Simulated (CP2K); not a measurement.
# CH6BFGeSi (SMILES [CH3][GeH]1[SiH2][B]1F) at IPEA1-xTB

Aim: the energy change on altering one bond length of CH6BFGeSi at IPEA1-xTB, from 2 runs. 

Program for the calculation: CP2K 2026.2.

2 further runs of the same task are left out: 1 that didn't finish, 1 set aside as unsound or not needed.

**1. The molecule**

The species is CH6BFGeSi (11 atoms), meant as a singlet with charge 0. As SMILES, `[CH3][GeH]1[SiH2][B]1F`. Geometry: a rough force-field guess.

Bond lengths: C1–Ge2 1.876 Å, Ge2–Si3 2.116 Å, Ge2–B4 2.163 Å, Si3–B4 2.074 Å, B4–F5 1.384 Å, C1–H6 1.141 Å, C1–H7 1.145 Å, C1–H8 1.099 Å, Ge2–H9 1.519 Å, Si3–H10 1.496 Å, Si3–H11 1.470 Å. Some angles: C1–Ge2–Si3 114.7°, C1–Ge2–B4 111.6°, Si3–Ge2–B4 58.0°, Ge2–Si3–B4 62.1°, Ge2–B4–Si3 59.9°, Ge2–B4–F5 150.0°, Si3–B4–F5 149.5°, C1–Ge2–H9 121.6°, Si3–Ge2–H9 122.1°, B4–Ge2–H9 108.9°.

**2. The energy at IPEA1-xTB**

File mol.inp:

```
&GLOBAL
    PROJECT mol
    RUN_TYPE ENERGY
    PRINT_LEVEL MEDIUM
&END GLOBAL
&FORCE_EVAL
    METHOD QUICKSTEP
    &DFT
        &QS
            METHOD XTB
            EPS_DEFAULT 1.0E-10
            &XTB
                GFN_TYPE TBLITE
                &TBLITE
                    METHOD IPEA1
                &END TBLITE
                CHECK_ATOMIC_CHARGES F
            &END XTB
        &END QS
        &POISSON
            PERIODIC NONE
            POISSON_SOLVER ANALYTIC
        &END POISSON
        &SCF
            SCF_GUESS ATOMIC
            EPS_SCF 1.0E-07
            MAX_SCF 150
            ADDED_MOS 8
            &DIAGONALIZATION
                ALGORITHM STANDARD
            &END DIAGONALIZATION
            &MIXING
                METHOD DIRECT_P_MIXING
                ALPHA 0.4
            &END MIXING
        &END SCF
        &PRINT
            &MOMENTS
                PERIODIC F
                REFERENCE COM
                MAX_MOMENT 1
            &END MOMENTS
            &MO ON
                ENERGIES T
                OCCUPATION_NUMBERS T
                NDIGITS 6
                &EACH
                    QS_SCF 0
                &END EACH
                ADD_LAST NUMERIC
            &END MO
            &HIRSHFELD OFF
            &END HIRSHFELD
        &END PRINT
    &END DFT
    &SUBSYS
        &CELL
            ABC 12 12.2 11.9
            PERIODIC NONE
        &END CELL
        &COORD
            C     -1.109600     0.770900    -1.151000
            Ge     0.327900    -0.342000    -0.686600
            Si     0.176500    -1.230600     1.228300
            B      1.409700     0.424600     1.021800
            F      2.197500     1.404300     1.600000
            H     -1.730800     1.095800    -0.251300
            H     -0.743300     1.743000    -1.632300
            H     -1.783800     0.302400    -1.882000
            H      1.325700    -0.825900    -1.724200
            H      1.027300    -2.435800     1.476300
            H     -1.031800    -0.963800     2.021500
        &END COORD
        &TOPOLOGY
            &CENTER_COORDINATES
            &END CENTER_COORDINATES
        &END TOPOLOGY
    &END SUBSYS
&END FORCE_EVAL
```

Run with:

```console
$ OMP_NUM_THREADS=1 cp2k.psmp mol.inp > mol.out
```

Output:

```text
CP2K| version string:                                       CP2K version 2026.2
[...]
 GLOBAL| Method name                                                        CP2K
[...]
 GLOBAL| Run type                                                         ENERGY
[...]
                             - Atoms:                                         11
[...]
                             - Spherical basis functions:                     45
[...]
 Number of electrons:                                                         28
[...]
  *** SCF run converged in    16 steps ***
[...]
  Fermi energy:                                                -0.37359828722785
[...]
 TB_DIPOLE| Moment [Debye]         -2.46676502      -0.10164128       0.22500944
 TB_DIPOLE| Derivative [a.u.]       0.00000000       0.00000000       0.00000000
[...]
 ENERGY| Total FORCE_EVAL ( QS ) energy [hartree]            -16.836475661982909
[...]
```

It took 0.89 s on 1 thread of Intel Xeon 6975P-C (Granite Rapids), shared host; peak memory 0.19 GiB.

**3. The distorted shape, same level**

File job.inp:

```
&FORCE_EVAL
  METHOD Quickstep
  &DFT
    &QS
      METHOD XTB
      EPS_DEFAULT 1.0E-10
      &XTB
        GFN_TYPE TBLITE
        &TBLITE
          METHOD IPEA1
        &END TBLITE
        CHECK_ATOMIC_CHARGES F
      &END XTB
    &END QS
    &POISSON
      PERIODIC NONE
      POISSON_SOLVER ANALYTIC
    &END POISSON
    &SCF
      SCF_GUESS ATOMIC
      EPS_SCF 1.0E-07
      MAX_SCF 150
      ADDED_MOS 8
      &DIAGONALIZATION
        ALGORITHM STANDARD
      &END DIAGONALIZATION
      &MIXING
        METHOD DIRECT_P_MIXING
        ALPHA 0.4
      &END MIXING
    &END SCF
    &PRINT
      &MOMENTS
        PERIODIC F
        REFERENCE COM
        MAX_MOMENT 1
      &END MOMENTS
      &MO ON
        ENERGIES T
        OCCUPATION_NUMBERS T
        NDIGITS 6
        &EACH
          QS_SCF 0
        &END EACH
        ADD_LAST NUMERIC
      &END MO
      &HIRSHFELD OFF
      &END HIRSHFELD
    &END PRINT
  &END DFT
  &SUBSYS
    &CELL
      ABC 12 12.2 11.9
      PERIODIC NONE
    &END CELL
    &COORD
      C     -1.171729     0.803395    -1.061017
      Ge     0.265771    -0.309505    -0.596617
      Si     0.114371    -1.198105     1.318283
      B      1.347571     0.457095     1.111783
      F      2.135371     1.436795     1.689983
      H     -1.730800     1.095800    -0.251300
      H     -0.805429     1.775495    -1.542317
      H     -1.845929     0.334895    -1.792017
      H      1.263571    -0.793405    -1.634217
      H      0.965171    -2.403305     1.566283
      H     -1.093929    -0.931305     2.111483
    &END COORD
    &TOPOLOGY
      &CENTER_COORDINATES
      &END CENTER_COORDINATES
    &END TOPOLOGY
  &END SUBSYS
&END FORCE_EVAL

&GLOBAL
  PROJECT_NAME job
  RUN_TYPE ENERGY
  PRINT_LEVEL MEDIUM
&END GLOBAL
```

Run with:

```console
$ OMP_NUM_THREADS=1 cp2k.psmp job.inp > job.out
```

Output:

```text
CP2K| version string:                                       CP2K version 2026.2
[...]
 GLOBAL| Method name                                                        CP2K
[...]
 GLOBAL| Run type                                                         ENERGY
[...]
                             - Atoms:                                         11
[...]
                             - Spherical basis functions:                     45
[...]
 Number of electrons:                                                         28
[...]
  *** SCF run converged in    16 steps ***
[...]
  Fermi energy:                                                -0.37395878395319
[...]
 TB_DIPOLE| Moment [Debye]         -2.43044021      -0.13759179       0.23790544
 TB_DIPOLE| Derivative [a.u.]       0.00000000       0.00000000       0.00000000
[...]
 ENERGY| Total FORCE_EVAL ( QS ) energy [hartree]            -16.832932302481964
[...]
```

It took 0.95 s on 1 thread of Intel Xeon 6975P-C (Granite Rapids), shared host; peak memory 0.19 GiB.

**4. What came out**

Level: IPEA1-xTB.

| quantity | value |
| --- | --- |
| first shape: total energy | -16.83648 Eh |
| first shape: dipole moment (from atomic charges alone) | 2.48 D |
| first shape: HOMO energy | -10.92 eV |
| first shape: LUMO energy | -9.41 eV |
| first shape: HOMO–LUMO gap | 1.51 eV |
| distorted shape: total energy | -16.83293 Eh |
| distorted shape: dipole moment (from atomic charges alone) | 2.45 D |
| distorted shape: HOMO energy | -10.93 eV |
| distorted shape: LUMO energy | -9.42 eV |
| distorted shape: HOMO–LUMO gap | 1.51 eV |
| energy change with the C1–H6 bond shortened from 1.141 to 1.027 Å | 0.096 eV |

What this shows: With the C1–H6 bond shortened from 1.141 to 1.027 Å the energy rises by 0.10 eV (2.2 kcal/mol). The first shape isn't relaxed at this level, so the change isn't measured from a minimum. The dipole (first shape) comes from point charges on the atoms alone, without atomic dipoles, so it is partial. The dipole (distorted shape) comes from point charges on the atoms alone, without atomic dipoles, so it is partial.
